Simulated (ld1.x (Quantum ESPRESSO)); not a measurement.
# A PAW potential for iridium, from input to tests, part 2 of 2

Task: generate the file, and judge it by its errors in other configurations, its logarithmic derivatives, its ghosts and its cutoff.

ld1.x (Quantum ESPRESSO) 7.5; PBEsol, scalar-relativistic. Step numbers count through all parts.

## Step 3: Configuration tests

Ir.test.in reads:

```
 &input
   title='Ir', zed=77., rel=1, dft='PBESOL', iswitch=2,
   config='[Xe] 4f14 5d7 6s1 6p0'
 /
 &test
   file_pseudo='Ir.UPF', nconf=8,
   configts(1)='5s2 5p6 5d7 6s1 6p0',
   configts(2)='5s2 5p6 5d7 6s2 6p0',
   configts(3)='5s2 5p6 5d7 6s0 6p0',
   configts(4)='5s2 5p6 5d6 6s0 6p0',
   configts(5)='5s2 5p6 5d6 6s2 6p0',
   configts(6)='5s2 5p5 5d7 6s2 6p0',
   configts(7)='5s1 5p6 5d7 6s2 6p0',
   configts(8)='5s2 5p6 5d7 6s0 6p2'
 /
```

Started as:

```bash
ld1.x < Ir.test.in > Ir.test.out
```

Ir.test.out, the pseudopotential blocks:

```text
     ---------------------- Testing the pseudopotential ----------------------

     Ir
     scalar relativistic calculation

     atomic number is 77.00   valence charge is 17.00
     dft =SLA  PW   PSX  PSC   lsd =0 sic =0 latt =0  beta=0.20 tr2=1.0E-14
     mesh =1277 r(mesh) = 100.10249 xmin = -7.00 dx = 0.01250

     n l     nl             e AE (Ry)        e PS (Ry)    De AE-PS (Ry)
     1 0     5S   1( 2.00)       -7.81789       -7.81784       -0.00005
     2 1     5P   1( 6.00)       -4.63627       -4.63623       -0.00004
     3 2     5D   1( 7.00)       -1.12932       -1.12930       -0.00002
     2 0     6S   1( 1.00)       -1.00062       -1.00061       -0.00001
     3 1     6P   1( 0.00)       -0.52641       -0.52640       -0.00001

     eps = 8.6E-15  iter = 55

     Etot =  -35644.280376 Ry,  -17822.140188 Ha, -484965.140391 eV
     Etotps =  -862.273694 Ry,    -431.136847 Ha,  -11731.831271 eV

     Ekin =     367.891872 Ry,     183.945936 Ha,    5005.423912 eV
     Encl =    -712.156117 Ry,    -356.078058 Ha,   -9689.377582 eV
     Ehrt =     163.558519 Ry,      81.779260 Ha,    2225.327020 eV
     Ecxc =    -681.567968 Ry,    -340.783984 Ha,   -9273.204621 eV
     (Ecc =      -5.872080 Ry,      -2.936040 Ha,     -79.893725 eV)

     ---------------------- End of pseudopotential test ----------------------

     ---------------------- Testing the pseudopotential ----------------------

     Ir
     scalar relativistic calculation

     atomic number is 77.00   valence charge is 17.00
     dft =SLA  PW   PSX  PSC   lsd =0 sic =0 latt =0  beta=0.20 tr2=1.0E-14
     mesh =1277 r(mesh) = 100.10249 xmin = -7.00 dx = 0.01250

     n l     nl             e AE (Ry)        e PS (Ry)    De AE-PS (Ry)
     1 0     5S   1( 2.00)       -7.20560       -7.20625        0.00065
     2 1     5P   1( 6.00)       -4.02184       -4.02228        0.00044
     3 2     5D   1( 7.00)       -0.52741       -0.52754        0.00013
     2 0     6S   1( 2.00)       -0.46853       -0.46853       -0.00000
     3 1     6P   1( 0.00)       -0.08638       -0.08625       -0.00013

     eps = 9.0E-15  iter = 42

     Etot =  -35645.010091 Ry,  -17822.505046 Ha, -484975.068666 eV
     Etotps =  -863.003670 Ry,    -431.501835 Ha,  -11741.763093 eV
     dEtot_ae =      -0.729715 Ry
     dEtot_ps =      -0.729975 Ry,   Delta E=       0.000261 Ry

     Ekin =     368.703913 Ry,     184.351956 Ha,    5016.472291 eV
     Encl =    -723.319164 Ry,    -361.659582 Ha,   -9841.258575 eV
     Ehrt =     173.606482 Ry,      86.803241 Ha,    2362.036522 eV
     Ecxc =    -681.994901 Ry,    -340.997450 Ha,   -9279.013331 eV
     (Ecc =      -5.872080 Ry,      -2.936040 Ha,     -79.893725 eV)

     ---------------------- End of pseudopotential test ----------------------

     ---------------------- Testing the pseudopotential ----------------------

     Ir
     scalar relativistic calculation

     atomic number is 77.00   valence charge is 17.00
     dft =SLA  PW   PSX  PSC   lsd =0 sic =0 latt =0  beta=0.20 tr2=1.0E-14
     mesh =1277 r(mesh) = 100.10249 xmin = -7.00 dx = 0.01250

     n l     nl             e AE (Ry)        e PS (Ry)    De AE-PS (Ry)
     1 0     5S   1( 2.00)       -8.50571       -8.50519       -0.00052
     2 1     5P   1( 6.00)       -5.32495       -5.32458       -0.00037
     3 2     5D   1( 7.00)       -1.79637       -1.79623       -0.00015
     2 0     6S   1( 0.00)       -1.57837       -1.57836       -0.00001
     3 1     6P   1( 0.00)       -1.02518       -1.02545        0.00027

     eps = 4.3E-15  iter =129

     Etot =  -35642.994466 Ry,  -17821.497233 Ha, -484947.644695 eV
     Etotps =  -860.987370 Ry,    -430.493685 Ha,  -11714.329937 eV
     dEtot_ae =       1.285910 Ry
     dEtot_ps =       1.286324 Ry,   Delta E=      -0.000414 Ry

     Ekin =     366.383899 Ry,     183.191950 Ha,    4984.906899 eV
     Encl =    -699.224904 Ry,    -349.612452 Ha,   -9513.439468 eV
     Ehrt =     152.954846 Ry,      76.477423 Ha,    2081.056703 eV
     Ecxc =    -681.101212 Ry,    -340.550606 Ha,   -9266.854071 eV
     (Ecc =      -5.872080 Ry,      -2.936040 Ha,     -79.893725 eV)

     ---------------------- End of pseudopotential test ----------------------

     ---------------------- Testing the pseudopotential ----------------------

     Ir
     scalar relativistic calculation

     atomic number is 77.00   valence charge is 17.00
     dft =SLA  PW   PSX  PSC   lsd =0 sic =0 latt =0  beta=0.20 tr2=1.0E-14
     mesh =1277 r(mesh) = 100.10249 xmin = -7.00 dx = 0.01250

     n l     nl             e AE (Ry)        e PS (Ry)    De AE-PS (Ry)
     1 0     5S   1( 2.00)       -9.52675       -9.52752        0.00076
     2 1     5P   1( 6.00)       -6.32660       -6.32714        0.00054
     3 2     5D   1( 6.00)       -2.71335       -2.71349        0.00014
     2 0     6S   1( 0.00)       -2.30629       -2.30693        0.00064
     3 1     6P   1( 0.00)       -1.65218       -1.65314        0.00096

     eps = 9.1E-15  iter =116

     Etot =  -35640.747362 Ry,  -17820.373681 Ha, -484917.071282 eV
     Etotps =  -858.739865 Ry,    -429.369933 Ha,  -11683.751081 eV
     dEtot_ae =       3.533014 Ry
     dEtot_ps =       3.533829 Ry,   Delta E=      -0.000815 Ry

     Ekin =     363.739280 Ry,     181.869640 Ha,    4948.925023 eV
     Encl =    -681.006762 Ry,    -340.503381 Ha,   -9265.569018 eV
     Ehrt =     138.645432 Ry,      69.322716 Ha,    1886.367199 eV
     Ecxc =    -680.117815 Ry,    -340.058908 Ha,   -9253.474284 eV
     (Ecc =      -5.872080 Ry,      -2.936040 Ha,     -79.893725 eV)

     ---------------------- End of pseudopotential test ----------------------

     ---------------------- Testing the pseudopotential ----------------------

     Ir
     scalar relativistic calculation

     atomic number is 77.00   valence charge is 17.00
     dft =SLA  PW   PSX  PSC   lsd =0 sic =0 latt =0  beta=0.20 tr2=1.0E-14
     mesh =1277 r(mesh) = 100.10249 xmin = -7.00 dx = 0.01250

     n l     nl             e AE (Ry)        e PS (Ry)    De AE-PS (Ry)
     1 0     5S   1( 2.00)       -8.04914       -8.04904       -0.00010
     2 1     5P   1( 6.00)       -4.85208       -4.85194       -0.00014
     3 2     5D   1( 6.00)       -1.29082       -1.29055       -0.00027
     2 0     6S   1( 2.00)       -1.08071       -1.08050       -0.00021
     3 1     6P   1( 0.00)       -0.57463       -0.57493        0.00030

     eps = 9.1E-15  iter = 32

     Etot =  -35644.111452 Ry,  -17822.055726 Ha, -484962.842062 eV
     Etotps =  -862.104987 Ry,    -431.052493 Ha,  -11729.535887 eV
     dEtot_ae =       0.168924 Ry
     dEtot_ps =       0.168708 Ry,   Delta E=       0.000216 Ry

     Ekin =     367.833495 Ry,     183.916748 Ha,    5004.629659 eV
     Encl =    -709.258772 Ry,    -354.629386 Ha,   -9649.957192 eV
     Ehrt =     160.522464 Ry,      80.261232 Ha,    2184.019385 eV
     Ecxc =    -681.202174 Ry,    -340.601087 Ha,   -9268.227740 eV
     (Ecc =      -5.872080 Ry,      -2.936040 Ha,     -79.893725 eV)

     ---------------------- End of pseudopotential test ----------------------

     ---------------------- Testing the pseudopotential ----------------------

     Ir
     scalar relativistic calculation

     atomic number is 77.00   valence charge is 17.00
     dft =SLA  PW   PSX  PSC   lsd =0 sic =0 latt =0  beta=0.20 tr2=1.0E-14
     mesh =1277 r(mesh) = 100.10249 xmin = -7.00 dx = 0.01250

     n l     nl             e AE (Ry)        e PS (Ry)    De AE-PS (Ry)
     1 0     5S   1( 2.00)       -8.19844       -8.20074        0.00230
     2 1     5P   1( 5.00)       -4.97686       -4.97819        0.00133
     3 2     5D   1( 7.00)       -1.36262       -1.36209       -0.00053
     2 0     6S   1( 2.00)       -1.09772       -1.09735       -0.00037
     3 1     6P   1( 0.00)       -0.58024       -0.58148        0.00124

     eps = 8.6E-15  iter = 57

     Etot =  -35640.528253 Ry,  -17820.264126 Ha, -484914.090146 eV
     Etotps =  -858.516005 Ry,    -429.258003 Ha,  -11680.705308 eV
     dEtot_ae =       3.752124 Ry
     dEtot_ps =       3.757689 Ry,   Delta E=      -0.005565 Ry

     Ekin =     361.430097 Ry,     180.715048 Ha,    4917.506980 eV
     Encl =    -698.154101 Ry,    -349.077050 Ha,   -9498.870448 eV
     Ehrt =     159.006434 Ry,      79.503217 Ha,    2163.392750 eV
     Ecxc =    -680.798435 Ry,    -340.399218 Ha,   -9262.734590 eV
     (Ecc =      -5.872080 Ry,      -2.936040 Ha,     -79.893725 eV)

     ---------------------- End of pseudopotential test ----------------------

     ---------------------- Testing the pseudopotential ----------------------

     Ir
     scalar relativistic calculation

     atomic number is 77.00   valence charge is 17.00
     dft =SLA  PW   PSX  PSC   lsd =0 sic =0 latt =0  beta=0.20 tr2=1.0E-14
     mesh =1277 r(mesh) = 100.10249 xmin = -7.00 dx = 0.01250

     n l     nl             e AE (Ry)        e PS (Ry)    De AE-PS (Ry)
     1 0     5S   1( 1.00)       -8.25229       -8.25467        0.00238
     2 1     5P   1( 6.00)       -5.01692       -5.01807        0.00115
     3 2     5D   1( 7.00)       -1.37884       -1.37737       -0.00147
     2 0     6S   1( 2.00)       -1.09743       -1.09715       -0.00029
     3 1     6P   1( 0.00)       -0.57940       -0.58150        0.00211

     eps = 8.4E-15  iter = 32

     Etot =  -35637.300564 Ry,  -17818.650282 Ha, -484870.175200 eV
     Etotps =  -855.286404 Ry,    -427.643202 Ha,  -11636.764347 eV
     dEtot_ae =       6.979813 Ry
     dEtot_ps =       6.987290 Ry,   Delta E=      -0.007477 Ry

     Ekin =     355.145335 Ry,     177.572667 Ha,    4831.998438 eV
     Encl =    -688.470800 Ry,    -344.235400 Ha,   -9367.122422 eV
     Ehrt =     158.634765 Ry,      79.317382 Ha,    2158.335931 eV
     Ecxc =    -680.595704 Ry,    -340.297852 Ha,   -9259.976294 eV
     (Ecc =      -5.872080 Ry,      -2.936040 Ha,     -79.893725 eV)

     ---------------------- End of pseudopotential test ----------------------

     ---------------------- Testing the pseudopotential ----------------------

     Ir
     scalar relativistic calculation

     atomic number is 77.00   valence charge is 17.00
     dft =SLA  PW   PSX  PSC   lsd =0 sic =0 latt =0  beta=0.20 tr2=1.0E-14
     mesh =1277 r(mesh) = 100.10249 xmin = -7.00 dx = 0.01250

     n l     nl             e AE (Ry)        e PS (Ry)    De AE-PS (Ry)
     1 0     5S   1( 2.00)       -7.46789       -7.46421       -0.00367
     2 1     5P   1( 6.00)       -4.28515       -4.28213       -0.00302
     3 2     5D   1( 7.00)       -0.76970       -0.76795       -0.00176
     2 0     6S   1( 0.00)       -0.64163       -0.64063       -0.00101
     3 1     6P   1( 2.00)       -0.20910       -0.20937        0.00027

     eps = 8.8E-15  iter = 40

     Etot =  -35644.193209 Ry,  -17822.096604 Ha, -484963.954415 eV
     Etotps =  -862.187637 Ry,    -431.093819 Ha,  -11730.660405 eV
     dEtot_ae =       0.087168 Ry
     dEtot_ps =       0.086057 Ry,   Delta E=       0.001111 Ry

     Ekin =     368.016446 Ry,     184.008223 Ha,    5007.118832 eV
     Encl =    -717.945849 Ry,    -358.972924 Ha,   -9768.150896 eV
     Ehrt =     169.460419 Ry,      84.730210 Ha,    2305.626463 eV
     Ecxc =    -681.718654 Ry,    -340.859327 Ha,   -9275.254804 eV
     (Ecc =      -5.872080 Ry,      -2.936040 Ha,     -79.893725 eV)

     ---------------------- End of pseudopotential test ----------------------
```

The tests as a table, with energies relative to 5s2 5p6 5d7 6s1 6p0. The frozen-core shift comes from a second all-electron run, not shown, with the core orbitals held at their reference shape; it is that run's ΔE less the relaxed one.

| valence configuration | charge | ΔE all-electron (eV) | error AE − PS (meV) | frozen-core shift (meV) |
| --- | --- | --- | --- | --- |
| 5s2 5p6 5d7 6s2 6p0 | 0 | -9.928 | +3.6 | -3.4 |
| 5s2 5p6 5d7 6s0 6p0 | +2 | 17.496 | -5.6 | +5.5 |
| 5s2 5p6 5d6 6s0 6p0 | +3 | 48.069 | -11 | +12 |
| 5s2 5p6 5d6 6s2 6p0 | +1 | 2.298 | +2.9 | -3.7 |
| 5s2 5p5 5d7 6s2 6p0 | +1 | 51.050 | -76 | +88 |
| 5s1 5p6 5d7 6s2 6p0 | +1 | 94.965 | -102 | +154 |
| 5s2 5p6 5d7 6s0 6p2 | 0 | 1.186 | +15 | -0.8 |

## Step 4: Scattering by logarithmic derivatives

Taken from the files of the generation run. The phase is arctan(r·u′/u) with u = r·R, unwrapped, with energies in Ry. A pole is an energy at which the radial function vanishes at the test radius. The pseudo phase is shifted by a multiple of π to meet the all-electron one at the reference energy. Levels narrower than the energy grid can be missing from the poles. Left out: p, where the overlap operator is not positive , so their phases aren't trusted. The last column is the largest difference on the grid between −1 and +1 Ry.

| channel | radius (bohr) | reference (Ry) | poles AE | poles PS | window around the reference with phases within 0.05 rad (Ry) | largest difference near zero (rad) |
| --- | --- | --- | --- | --- | --- | --- |
| s | 2.31 | -1.00 | -7.78, 2.60 | -7.78, 2.41 | below 4.1 | 0.005 |
| d | 2.31 | -1.13 | -0.39 | -0.39 | below 3.2 | 0.000 |

Phases (rad) along the scan:

| E (Ry) | s AE | s PS | d AE | d PS |
| --- | --- | --- | --- | --- |
| -10.00 | 1.414 | 1.413 | 1.428 | 1.428 |
| -9.52 | 1.407 | 1.407 | 1.424 | 1.424 |
| -9.04 | 1.399 | 1.399 | 1.419 | 1.419 |
| -8.56 | 1.386 | 1.386 | 1.415 | 1.415 |
| -8.08 | 1.343 | 1.342 | 1.409 | 1.409 |
| -7.60 | -1.702 | -1.702 | 1.403 | 1.403 |
| -7.12 | -1.742 | -1.743 | 1.397 | 1.397 |
| -6.64 | -1.758 | -1.759 | 1.390 | 1.389 |
| -6.16 | -1.772 | -1.772 | 1.381 | 1.381 |
| -5.68 | -1.787 | -1.787 | 1.371 | 1.371 |
| -5.20 | -1.803 | -1.803 | 1.359 | 1.359 |
| -4.72 | -1.822 | -1.823 | 1.345 | 1.345 |
| -4.24 | -1.846 | -1.847 | 1.327 | 1.327 |
| -3.76 | -1.877 | -1.877 | 1.303 | 1.303 |
| -3.28 | -1.919 | -1.919 | 1.270 | 1.270 |
| -2.80 | -1.979 | -1.979 | 1.218 | 1.218 |
| -2.32 | -2.073 | -2.074 | 1.121 | 1.121 |
| -1.84 | -2.241 | -2.242 | 0.863 | 0.863 |
| -1.36 | -2.590 | -2.591 | -0.348 | -0.349 |
| -0.88 | -3.296 | -3.296 | -1.343 | -1.343 |
| -0.40 | -3.977 | -3.978 | -1.567 | -1.567 |
| 0.08 | -4.308 | -4.311 | -1.668 | -1.668 |
| 0.56 | -4.470 | -4.474 | -1.739 | -1.740 |
| 1.04 | -4.563 | -4.569 | -1.806 | -1.806 |
| 1.52 | -4.625 | -4.632 | -1.883 | -1.885 |
| 2.00 | -4.669 | -4.679 | -1.992 | -1.996 |
| 2.48 | -4.705 | -4.718 | -2.176 | -2.186 |
| 2.96 | -4.735 | -4.753 | -2.552 | -2.584 |
| 3.44 | -4.761 | -4.789 | -3.285 | -3.351 |
| 3.92 | -4.787 | -4.829 | -3.943 | -3.991 |
| 4.40 | -4.814 | -4.881 | -4.258 | -4.287 |
| 4.88 | -4.842 | -4.964 | -4.413 | -4.435 |

## Step 5: Cutoff and ghost test in a Bessel basis

This step uses the generator's waves and projectors in a separate script. Basis: spherical Bessel functions vanishing at 20 bohr, q² up to the cutoff; potential fixed at the reference.

No cutoffs are read. The overlap operator is not positive in p (lowest eigenvalue -0.015), so the test is not defined there. The ghost test is not conclusive.

## Step 6: What came out

The summary covers parts 1 to 2.

| quantity | value |
| --- | --- |
| cutoffs | not determined |
| bound ghosts | not determined |
| largest test error (AE − PS) | -102 meV, for 5s1 5p6 5d7 6s2 6p0 |
| largest phase difference near zero energy, channels read | 0.005 rad |
| lowest eigenvalue of the overlap (Bessel basis) | -0.015 (p) |

What this shows: The overlap operator is not positive definite in p, so a plane-wave run would break down once the basis is large enough. The worst unpolarised test, 5s1 5p6 5d7 6s2 6p0, is off by 102 meV on 95.0 eV; by total energies transferability rates as fair for so large an energy. That test lies far up in energy; among those under 40 eV, nearer to bonding, the largest error is 15 meV. No cutoffs are read. Ghosts could not be judged. Near zero energy the phases of the channels with partial waves that could be evaluated agree within 0.005 rad. These are tests on the free atom; a crystal test is still owed.

The run behind this took 7.6 s on one thread of Arm Neoverse V1. The machine was shared, so the time is rough.
